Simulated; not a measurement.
**Cu27O2 slab: levels of theory**

Aim: for Cu27O2 slab, compare levels of theory; the runs are single point and relaxing the atoms.

Program: an electronic-structure code. Level of theory: DFT r2SCAN, scalar-relativistic, plane waves, PAW, and further levels as typed in the inputs. These are calculated values, not measurements.

### Step 1. The structure to begin with

It takes space group Cm (No. 8, monoclinic). Conventional cell: a = 13.282 Å, b = 7.669 Å, c = 21.174 Å, α = 90.00°, β = 90.00°, γ = 90.00°. Cu (site symmetry m) is surrounded by 9 Cu at 2.56 Å. Cu (site symmetry 1) has 9 Cu at 2.56 Å as nearest neighbours. Around Cu (site symmetry 1) lie 12 Cu at 2.56 Å. Around Cu (site symmetry m) lie 12 Cu at 2.56 Å. Only part of the 19 independent sites is listed.

As a file:

```xyz
29
Lattice="7.6686 0.0000 0.0000 3.8343 6.6412 0.0000 0.0000 0.0000 21.1742" Properties=species:S:1:pos:R:3 pbc="T T T"
Cu    1.2781    0.7379    8.5000
Cu    3.8343    0.7379    8.5000
Cu    6.3905    0.7379    8.5000
Cu    2.5562    2.9516    8.5000
Cu    5.1124    2.9516    8.5000
Cu    7.6686    2.9516    8.5000
Cu    3.8343    5.1654    8.5000
Cu    6.3905    5.1654    8.5000
Cu    8.9467    5.1654    8.5000
Cu    0.0000    1.4758   10.5871
Cu    2.5562    1.4758   10.5871
Cu    5.1124    1.4758   10.5871
Cu    1.2781    3.6895   10.5871
Cu    3.8343    3.6895   10.5871
Cu    6.3905    3.6895   10.5871
Cu    2.5562    5.9033   10.5871
Cu    5.1124    5.9033   10.5871
Cu    7.6686    5.9033   10.5871
Cu    0.0000    0.0000   12.6742
Cu    2.5562    0.0000   12.6742
Cu    5.1124    0.0000   12.6742
Cu    1.2781    2.2137   12.6742
Cu    3.8343    2.2137   12.6742
Cu    6.3905    2.2137   12.6742
Cu    2.5562    4.4275   12.6742
Cu    5.1124    4.4275   12.6742
Cu    7.6686    4.4275   12.6742
O     4.5018    2.2157   16.2742
O     5.7229    2.2157   16.2742
```

### Step 2. Single point: Cu27O2 slab, moments ++

It takes the final geometry of an earlier run.

A dipole layer in the vacuum cancels the field that periodic copies would set up if the slab's two faces differ.

Input file input.yaml:

```yaml
crystal:
  lattice:
    - [7.668573042, 0.0, 0.0]
    - [3.834286521, 6.6411790651, 0.0]
    - [0.0, 0.0, 21.1742424462]
  atoms:
    - { symbol: Cu, position: [0.1111111111, 0.1111111111, 0.4014311266] }
    - { symbol: Cu, position: [0.4444444444, 0.1111111111, 0.4014311266] }
    - { symbol: Cu, position: [0.7777777778, 0.1111111111, 0.4014311266] }
    - { symbol: Cu, position: [0.1111111111, 0.4444444444, 0.4014311266] }
    - { symbol: Cu, position: [0.4444444445, 0.4444444444, 0.4014311266] }
    - { symbol: Cu, position: [0.7777777778, 0.4444444444, 0.4014311266] }
    - { symbol: Cu, position: [0.1111111111, 0.7777777778, 0.4014311266] }
    - { symbol: Cu, position: [0.4444444444, 0.7777777778, 0.4014311266] }
    - { symbol: Cu, position: [0.7777777778, 0.7777777778, 0.4014311266] }
    - { symbol: Cu, position: [-0.1111111111, 0.2222222222, 0.5] }
    - { symbol: Cu, position: [0.2222222222, 0.2222222222, 0.5] }
    - { symbol: Cu, position: [0.5555555556, 0.2222222222, 0.5] }
    - { symbol: Cu, position: [-0.1111111111, 0.5555555556, 0.5] }
    - { symbol: Cu, position: [0.2222222222, 0.5555555556, 0.5] }
    - { symbol: Cu, position: [0.5555555556, 0.5555555556, 0.5] }
    - { symbol: Cu, position: [-0.1111111111, 0.8888888889, 0.5] }
    - { symbol: Cu, position: [0.2222222222, 0.8888888889, 0.5] }
    - { symbol: Cu, position: [0.5555555556, 0.8888888889, 0.5] }
    - { symbol: Cu, position: [0.0, 0.0, 0.5985688734] }
    - { symbol: Cu, position: [0.3333333333, 0.0, 0.5985688734] }
    - { symbol: Cu, position: [0.6666666667, 0.0, 0.5985688734] }
    - { symbol: Cu, position: [0.0, 0.3333333333, 0.5985688734] }
    - { symbol: Cu, position: [0.3333333333, 0.3333333333, 0.5985688734] }
    - { symbol: Cu, position: [0.6666666667, 0.3333333333, 0.5985688734] }
    - { symbol: Cu, position: [0.0, 0.6666666667, 0.5985688734] }
    - { symbol: Cu, position: [0.3333333333, 0.6666666667, 0.5985688734] }
    - { symbol: Cu, position: [0.6666666667, 0.6666666667, 0.5985688734] }
    - { symbol: O, position: [0.420234553, 0.3336310552, 0.7685867623], spin: 1.0 }
    - { symbol: O, position: [0.5794677251, 0.3336310552, 0.7685867623], spin: 1.0 }
magnetization:
  spin_polarized: true
scf:
  occupations: { method: gaussian, width: 0.1 }
output:
  forces: true
  populations: true
hamiltonian:
  xc: r2scan
kpoints:
  mp_grid: { grid: [3, 3, 1] }
efield:
  axis: 3
  dipole_correction: true
```

Started as:

```
> dft run input.yaml --threads 8 --pin off --max-ram 24576MiB --backend cpu --events-out ev --progress --plain --runs-dir out
```

The log of the run, cut to the lines that bear on the results:

```text
Warning: RAYON_NUM_THREADS=8 ignored (pool sized by the plan → 8); use --threads N
[...]
Pseudopotentials: kind: paw
Pseudopotential: Cu, paw, valence charge 19, recommended cutoff 500 eV (meta_gga), Cu.paw
Pseudopotential: O, paw, valence charge 6, recommended cutoff 500 eV (meta_gga), O.paw
Functional definition: r2SCAN
[...]
Crystal: 29 atoms, lattice volume = 1078.370 Å³
Basis set: ecut = 500 eV, 27293 PW (Γ), exchange–correlation on 240×240×640 points (64 copies of the dense FFT grid, shifted against one another)
Bands: 317, of which v1, the nominal top of the filled ones, is band 263 counted from 1 (262 counted from 0)
Symmetry: 2 space group operations
k-points: 4 of 9 (time reversal used)
[...]
Starting moments: Σ|m| = 2 μB on 2 of 29 sites
[...]
spin=Collinear: Resta preconditioning applied to the charge; magnetization (m = ρ↑ − ρ↓) channel mixes plain (no charge-response kernel on spin).
[...]
spin-set hold released at iteration 8 (site moments contracting): the magnetisation degrees of freedom join the quasi-Newton model from the next iteration; the mixer history was flushed
[...]
this state was not tested for a lower state beside it, because the mixer in use, unlike msr1, does not test its closes by its own steps (another_mixer; see scf.mixing.algorithm and scf.lower_state_search)
SCF converged after 22 iterations
Magnetization: 1.8306 μB (263.4153 up, 261.5847 down)
[...]
--- Forces (eV/Å), atoms counted from 1 ---
  atom   1  Cu     0.00000000    -0.00089243     0.24193702
  atom   2  Cu     0.00123940     0.00175553     0.24130010
  atom   3  Cu    -0.00123940     0.00175553     0.24130010
  atom   4  Cu     0.00123463     0.00022418     0.24138159
  atom   5  Cu     0.00000000    -0.00201734     0.24197157
  atom   6  Cu    -0.00123463     0.00022418     0.24138159
  atom   7  Cu     0.00045695    -0.00010274     0.24198697
  atom   8  Cu    -0.00045695    -0.00010274     0.24198697
[...]
--- Band table (eV; the first three rows and the last of 8) ---
[...]
--- Löwdin populations: 29 sites ---
  site symbol       q [e]    m [muB]
     0     Cu     18.8652    -0.0079
     1     Cu     18.8637    -0.0054
     2     Cu     18.8637    -0.0054
     3     Cu     18.8638    -0.0054
     4     Cu     18.8650    -0.0079
     5     Cu     18.8638    -0.0054
     6     Cu     18.8638    -0.0054
     7     Cu     18.8638    -0.0054
     8     Cu     18.8651    -0.0079
     9     Cu     18.8537    -0.0025
    10     Cu     18.8537    -0.0025
    11     Cu     18.8527    -0.0022
    12     Cu     18.8538    -0.0022
    13     Cu     18.8536    -0.0023
    14     Cu     18.8536    -0.0023
    15     Cu     18.8542    -0.0023
    16     Cu     18.8542    -0.0020
    17     Cu     18.8542    -0.0023
    18     Cu     18.8642    -0.0068
    19     Cu     18.8642    -0.0068
    20     Cu     18.8659    -0.0048
    21     Cu     18.8639    -0.0044
    22     Cu     18.8644    -0.0076
    23     Cu     18.8644    -0.0076
    24     Cu     18.8641    -0.0067
    25     Cu     18.8660    -0.0048
    26     Cu     18.8641    -0.0067
    27      O      5.9533     0.9873
    28      O      5.9533     0.9873
  spilling = 0.007335 (of n_electrons = 525.000000)
```

It took 2.4 min on 8 threads of Intel Xeon Platinum 8375C at 2.90GHz (Ice Lake), shared host; peak memory 14 GiB.

Site by site:

```csv
atom,moment in the atom's sphere (μB),Löwdin electrons
Cu1,0.00,18.86
Cu2,0.00,18.86
Cu3,0.00,18.86
Cu4,0.00,18.86
Cu5,0.00,18.86
Cu6,0.00,18.86
Cu7,0.00,18.86
Cu8,0.00,18.86
Cu9,0.00,18.86
Cu10,0.00,18.85
Cu11,0.00,18.85
Cu12,0.00,18.85
Cu13,0.00,18.85
Cu14,0.00,18.85
Cu15,0.00,18.85
Cu16,0.00,18.85
Cu17,0.00,18.85
Cu18,0.00,18.85
Cu19,0.00,18.86
Cu20,0.00,18.86
Cu21,0.00,18.87
Cu22,0.00,18.86
Cu23,0.00,18.86
Cu24,0.00,18.86
Cu25,0.00,18.86
Cu26,0.00,18.87
Cu27,0.00,18.86
O28,0.58,5.95
O29,0.58,5.95
```

The Löwdin counts miss 3.85 of the 525 electrons, which the atomic orbitals do not span, so they are no charges.

### Step 3. Relaxing the atoms: PBE

input.yaml: that of step 2 with these lines changed.

```diff
@@ -10,3 +10,3 @@
     - { symbol: Cu, position: [0.1111111111, 0.4444444444, 0.4014311266] }
-    - { symbol: Cu, position: [0.4444444445, 0.4444444444, 0.4014311266] }
+    - { symbol: Cu, position: [0.4444444444, 0.4444444444, 0.4014311266] }
     - { symbol: Cu, position: [0.7777777778, 0.4444444444, 0.4014311266] }
@@ -33,4 +33,4 @@
     - { symbol: Cu, position: [0.6666666667, 0.6666666667, 0.5985688734] }
-    - { symbol: O, position: [0.420234553, 0.3336310552, 0.7685867623], spin: 1.0 }
-    - { symbol: O, position: [0.5794677251, 0.3336310552, 0.7685867623], spin: 1.0 }
+    - { symbol: O, position: [0.417846515, 0.3333333333, 0.8110912345], spin: 1.0 }
+    - { symbol: O, position: [0.582153485, 0.3333333333, 0.8110912345], spin: 1.0 }
 magnetization:
@@ -43,3 +43,3 @@
 hamiltonian:
-  xc: r2scan
+  xc: pbe
 kpoints:
@@ -49 +49,9 @@
   dipole_correction: true
+relax:
+  f_tol: 0.02
+  max_steps: 15
+  constraints:
+    - { sites: [0, 1, 2, 3, 4, 5, 6, 7, 8, 9, 10, 11, 12, 13, 14, 15, 16, 17, 18, 19, 20, 21, 22, 23, 24, 25, 26] }
+    - { site: 27, fix: z }
+    - { site: 28, fix: z }
+  escape_saddle: false
```

Started as:

```
> dft run input.yaml --threads 8 --pin off --max-ram 24576MiB --backend cpu --events-out ev --progress --plain --runs-dir out
```

The log of the run, cut to the lines that bear on the results:

```text
Warning: RAYON_NUM_THREADS=8 ignored (pool sized by the plan → 8); use --threads N
[...]
Pseudopotentials: kind: paw
Pseudopotential: Cu, paw, valence charge 19, recommended cutoff 420 eV (normal), Cu.paw
Pseudopotential: O, paw, valence charge 6, recommended cutoff 420 eV (normal), O.paw
Functional definition: PBE
[...]
Crystal: 29 atoms, lattice volume = 1078.370 Å³
Basis set: ecut = 420 eV, 21041 PW (Γ), exchange–correlation on 108×108×288 points (8 copies of the dense FFT grid, shifted against one another)
Bands: 317, of which v1, the nominal top of the filled ones, is band 263 counted from 1 (262 counted from 0)
Symmetry: 2 space group operations
k-points: 4 of 9 (time reversal used)
[...]
Starting moments: Σ|m| = 2 μB on 2 of 29 sites
[...]
SCF iter   1: F=—  HF=-180025.451897 eV  |F-HF|=—  |Δ(HF+E_count)|=         —  Δρ=7.76e-2 (↑7.20e-2 ↓7.76e-2)  dr2=1.79e2  dr2_m=1.75e0  M=0.002 μB ∫|m|=0.224 μB  β_m=0.30  ethr=3.10e-3  p=-0.000 e·Å  D=-9.97e-6 V/Å  ΔV_dip=0.00 eV  dr2_dipole=1.46e1  V_vac-E_F(+/−)=4.44/4.44 eV  [...]
WARN: efield: at this solve's end the planar-averaged density reaches 3.77e-5 e/Å³ inside the ramp window [0.0090, 0.2035] (bound 1e-5 e/Å³), and -2.89e-5 e/Å³ on another of its planes; by the running means of the window's planes the mean density over a ramp is at most 3.44e-5 e/Å³, which [...]
    - { symbol: O, position: [0.5794743503433943, 0.3332994973729154, 0.8110912344999999] }
--- Löwdin populations: 29 sites ---
  site symbol       q [e]    m [muB]
     0     Cu     18.8624    -0.0007
     1     Cu     18.8623    -0.0004
     2     Cu     18.8623    -0.0004
     3     Cu     18.8623    -0.0004
     4     Cu     18.8624    -0.0007
     5     Cu     18.8623    -0.0004
     6     Cu     18.8623    -0.0004
     7     Cu     18.8623    -0.0004
     8     Cu     18.8624    -0.0007
     9     Cu     18.8552    -0.0003
    10     Cu     18.8552    -0.0003
    11     Cu     18.8552    -0.0002
    12     Cu     18.8550    -0.0002
    13     Cu     18.8552    -0.0003
    14     Cu     18.8552    -0.0003
    15     Cu     18.8552    -0.0002
    16     Cu     18.8551    -0.0001
    17     Cu     18.8552    -0.0002
    18     Cu     18.8620    -0.0006
    19     Cu     18.8620    -0.0006
    20     Cu     18.8624    -0.0004
    21     Cu     18.8616    -0.0003
    22     Cu     18.8628    -0.0007
    23     Cu     18.8628    -0.0007
    24     Cu     18.8619    -0.0006
    25     Cu     18.8625    -0.0004
    26     Cu     18.8619    -0.0006
    27      O      5.9494     0.9930
    28      O      5.9494     0.9930
  spilling = 0.007398 (of n_electrons = 525.000000)
```

It took 2.7 min on 8 threads of Intel Xeon Platinum 8375C at 2.90GHz (Ice Lake), shared host; peak memory 12 GiB.

Relaxation path:

```
step  energy from step 1 (eV/cell)  largest force component (eV/Å)
   1                        0.0000                          2.3737
   2                       -0.0446                          0.9564
   3                       -0.0517                          0.1607
   4                       -0.0519                          0.0012
   5                       -0.0519                          0.0008
```

Step 1 is the start.

Atoms 1, 2, 3, 4, 5, 6, 7, 8, 9, 10, 11, 12, 13, 14, 15, 16, 17, 18, 19, 20, 21, 22, 23, 24, 25, 26, 27, counted from 1, stay fixed.

Site by site:

```csv
atom,moment in the atom's sphere (μB),Löwdin electrons
Cu1,0.00,18.86
Cu2,0.00,18.86
Cu3,0.00,18.86
Cu4,0.00,18.86
Cu5,0.00,18.86
Cu6,0.00,18.86
Cu7,0.00,18.86
Cu8,0.00,18.86
Cu9,0.00,18.86
Cu10,0.00,18.86
Cu11,0.00,18.86
Cu12,0.00,18.86
Cu13,0.00,18.86
Cu14,0.00,18.86
Cu15,0.00,18.86
Cu16,0.00,18.86
Cu17,0.00,18.86
Cu18,0.00,18.86
Cu19,0.00,18.86
Cu20,0.00,18.86
Cu21,0.00,18.86
Cu22,0.00,18.86
Cu23,0.00,18.86
Cu24,0.00,18.86
Cu25,0.00,18.86
Cu26,0.00,18.86
Cu27,0.00,18.86
O28,0.56,5.95
O29,0.56,5.95
```

The Löwdin counts miss 3.88 of the 525 electrons, which the atomic orbitals do not span, so they are no charges.

(Part 1 of 2 ends here.)
